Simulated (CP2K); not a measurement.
# PM6 run of CuCOF (SMILES [O+]#[C-]->[Cu][F])

Aim: the energy change on altering one bond length of CuCOF at PM6, from 2 runs. 

The results are computed with CP2K 2026.2.

4 further runs of the same task are left out: 1 that didn't finish, 3 set aside as unsound or not needed.

### Step 1. The system as given

CuCOF has 4 atoms, charge 0, and is taken as a singlet. SMILES: `[O+]#[C-]->[Cu][F]`. Geometry: a GFN2-xTB relaxation, a rough one for these elements and not checked as a minimum.

Bond lengths: Cu1–C2 1.744 Å, C2–O3 1.136 Å, Cu1–F4 1.650 Å. Angles: Cu1–C2–O3 179.0°, C2–Cu1–F4 179.1°.

### Step 2. Energy and gradient at PM6

molecule.xyz reads:

```xyz
4

Cu    -0.016120     0.010630    -0.743310
C      0.001020     0.000900     1.000750
O      0.030730    -0.012530     2.135900
F     -0.015630     0.000990    -2.393340
```

calc.inp reads:

```
&GLOBAL
    PROJECT_NAME calc
    RUN_TYPE ENERGY_FORCE
    PRINT_LEVEL MEDIUM
&END GLOBAL
&FORCE_EVAL
    METHOD Quickstep
    &DFT
        CHARGE 0
        MULTIPLICITY 1
        &QS
            METHOD PM6
            EPS_DEFAULT 1.0E-10
            &SE
                &COULOMB
                    CUTOFF [angstrom] 50
                    RC_RANGE [angstrom] 0
                &END COULOMB
                &EXCHANGE
                    CUTOFF [angstrom] 50
                    RC_RANGE [angstrom] 0
                &END EXCHANGE
            &END SE
        &END QS
        &POISSON
            PERIODIC NONE
            POISSON_SOLVER ANALYTIC
        &END POISSON
        &SCF
            SCF_GUESS ATOMIC
            EPS_SCF 1.0E-07
            MAX_SCF 50
            &OT ON
                MINIMIZER CG
                PRECONDITIONER FULL_SINGLE_INVERSE
            &END OT
            &OUTER_SCF
                EPS_SCF 1.0E-07
                MAX_SCF 5
            &END OUTER_SCF
        &END SCF
        ! extra output
        &PRINT
            &MOMENTS
                PERIODIC F
                REFERENCE COM
                MAX_MOMENT 1
            &END MOMENTS
            &MO_CUBES
                NLUMO 1
                NHOMO -1
                WRITE_CUBE F
            &END MO_CUBES
            &HIRSHFELD OFF
            &END HIRSHFELD
        &END PRINT
    &END DFT
    &SUBSYS
        &CELL
            ABC [angstrom] 16 16 20.5
            PERIODIC NONE
        &END CELL
        &TOPOLOGY
            COORD_FILE_NAME molecule.xyz
            COORD_FILE_FORMAT XYZ
            &CENTER_COORDINATES
            &END CENTER_COORDINATES
        &END TOPOLOGY
    &END SUBSYS
    &PRINT
        &FORCES ON
        &END FORCES
    &END PRINT
&END FORCE_EVAL
```

The run is started by

```console
$ OMP_NUM_THREADS=1 cp2k.psmp calc.inp > calc.out
```

The log of the run:

```text
CP2K| version string:                                       CP2K version 2026.2
[...]
 GLOBAL| Method name                                                        CP2K
[...]
 GLOBAL| Run type                                                   ENERGY_FORCE
[...]
                             - Atoms:                                          4
[...]
                             - Spherical basis functions:                     21
[...]
 Number of electrons:                                                         28
[...]
     1 OT CG       0.80E-01    0.0     0.33276093       -54.1190042171 -5.41E+01
[...]
     9 OT CG       0.34E+00    0.0     0.00000006       -56.6982116466 -8.24E-13
  *** SCF run converged in     9 steps ***
  Core-core repulsion energy [eV]:                           1600.57203025802733
  Core Hamiltonian energy [eV]:                             -2668.20045611652677
  Two-electron integral energy [eV]:                         -950.41675047404294
  Electronic energy [eV]:                                   -3143.40883135354852
  Total energy [eV]:                                        -1542.83680109552097
  Atomic reference energy [eV]:                              1541.39350138215627
  Heat of formation [kcal/mol]:                               -33.28328471284046
[...]
 SE_DIPOLE| Moment [Debye]         -0.00133959      -0.02609376      -6.10326116
 SE_DIPOLE| Derivative [a.u.]       0.00000000       0.00000000       0.00000000
 *** WARNING in qs_scf_post_se.F:140 :: Printing of MO cube files not ***
 *** implemented for Semi-Empirical method.                           ***
 ENERGY| Total FORCE_EVAL ( QS ) energy [hartree]            -56.698211646585989
 FORCES| Atomic forces [hartree/bohr]
 FORCES|   Atom     x               y               z               |f|
 FORCES|      1 -3.79301987E-04 -5.25191491E-05 -1.29460799E-02   1.29517417E-02
 FORCES|      2  2.83080996E-04  1.50697832E-04  7.96939916E-03   7.97584902E-03
 FORCES|      3  9.39435356E-05 -1.61528798E-04  1.34040060E-02   1.34053085E-02
 FORCES|      4  2.27745519E-06  6.33501151E-05 -8.42732535E-03   8.42756376E-03
 FORCES| Sum     1.90819582E-17 -4.33680869E-18 -2.22044605E-16
 FORCES| Total atomic force                                       2.22905217E-16
[...]
```

Run time: 0.62 s. Hardware: 1 thread of Arm Neoverse V2, shared host.

### Step 3. The distorted shape

molecule.xyz reads:

```xyz
4

Cu    -0.016169     0.011594    -0.578271
C      0.000971     0.001864     1.165789
O      0.030681    -0.011566     2.300939
F     -0.015630     0.000990    -2.393340
```

job.inp reads:

```
&global
   project job
   run_type ENERGY_FORCE
   print_level MEDIUM
&end global

&force_eval
   method QS
   &dft
      ! Quickstep
      &qs
         method PM6
         eps_default 1.0E-10
         &se
            &coulomb
               cutoff [angstrom] 50
               rc_range [angstrom] 0
            &end coulomb
            &exchange
               cutoff [angstrom] 50
               rc_range [angstrom] 0
            &end exchange
         &end se
      &end qs
      &poisson
         periodic NONE
         poisson_solver ANALYTIC
      &end poisson
      ! self-consistent field
      &scf
         scf_guess ATOMIC
         eps_scf 1.0E-07
         max_scf 50
         &ot
            minimizer CG
            preconditioner FULL_SINGLE_INVERSE
         &end ot
         &outer_scf
            eps_scf 1.0E-07
            max_scf 5
         &end outer_scf
      &end scf
      ! extra output
      &print
         &moments
            periodic F
            reference COM
            max_moment 1
         &end moments
         &mo_cubes
            nlumo 1
            nhomo -1
            write_cube F
         &end mo_cubes
         &hirshfeld OFF
         &end hirshfeld
      &end print
   &end dft
   &subsys
      ! vacuum box
      &cell
         abc 16 16 20.7
         periodic NONE
      &end cell
      &topology
         coord_file_name molecule.xyz
         coord_file_format XYZ
         &center_coordinates
         &end center_coordinates
      &end topology
   &end subsys
   &print
      &forces ON
      &end forces
   &end print
&end force_eval
```

The run is started by

```console
$ OMP_NUM_THREADS=1 cp2k.psmp job.inp > job.out
```

The log of the run:

```text
CP2K| version string:                                       CP2K version 2026.2
[...]
 GLOBAL| Method name                                                        CP2K
[...]
 GLOBAL| Run type                                                   ENERGY_FORCE
[...]
                             - Atoms:                                          4
[...]
                             - Spherical basis functions:                     21
[...]
 Number of electrons:                                                         28
[...]
     1 OT CG       0.80E-01    0.0     0.33241511       -54.1527974691 -5.42E+01
[...]
    10 OT CG       0.30E+00    0.0     0.00000005       -56.6922672387 -5.33E-13
  *** SCF run converged in    10 steps ***
  Core-core repulsion energy [eV]:                           1559.11219153716024
  Core Hamiltonian energy [eV]:                             -2669.27078450287672
  Two-electron integral energy [eV]:                         -865.03290513156117
  Electronic energy [eV]:                                   -3101.78723706865730
  Total energy [eV]:                                        -1542.67504553149729
  Atomic reference energy [eV]:                              1541.39350138215627
  Heat of formation [kcal/mol]:                               -29.55311249605621
[...]
 SE_DIPOLE| Moment [Debye]         -0.00320285      -0.03097367      -7.17796100
 SE_DIPOLE| Derivative [a.u.]       0.00000000       0.00000000       0.00000000
 *** WARNING in qs_scf_post_se.F:140 :: Printing of MO cube files not ***
 *** implemented for Semi-Empirical method.                           ***
 ENERGY| Total FORCE_EVAL ( QS ) energy [hartree]            -56.692267238728022
 FORCES| Atomic forces [hartree/bohr]
 FORCES|   Atom     x               y               z               |f|
 FORCES|      1 -3.82912449E-04 -2.64211936E-04 -6.63066897E-02   6.63083217E-02
 FORCES|      2  3.24521150E-04  6.52944877E-05  1.18624565E-02   1.18670743E-02
 FORCES|      3  7.31626328E-05 -1.27898008E-04  1.23255402E-02   1.23264209E-02
 FORCES|      4 -1.47713330E-05  3.26815456E-04  4.21186929E-02   4.21199634E-02
 FORCES| Sum    -2.34187669E-17 -8.67361738E-19 -4.44089210E-16
 FORCES| Total atomic force                                       4.44707114E-16
[...]
```

Run time: 0.6 s. Hardware: 1 thread of Arm Neoverse V2, shared host.

### Step 4. Results

At PM6:

| quantity | value |
| --- | --- |
| first shape: total energy | -56.69821 Eh |
| first shape: dipole moment | 6.10 D |
| first shape: heat of formation at this unrelaxed shape | -33.3 kcal/mol |
| first shape: largest force on an atom | 0.689 eV/Å |
| distorted shape: total energy | -56.69227 Eh |
| distorted shape: dipole moment | 7.18 D |
| distorted shape: heat of formation at this unrelaxed shape | -29.6 kcal/mol |
| distorted shape: largest force on an atom | 3.410 eV/Å |
| energy change with the Cu1–F4 bond stretched from 1.650 to 1.815 Å | 0.162 eV |

With the Cu1–F4 bond stretched from 1.650 to 1.815 Å the energy rises by 0.16 eV (3.7 kcal/mol). The first shape isn't relaxed at this level, so the change isn't measured from a minimum. The largest force (first shape) is 0.69 eV/Å: the shape isn't a stationary point for this species at this level.
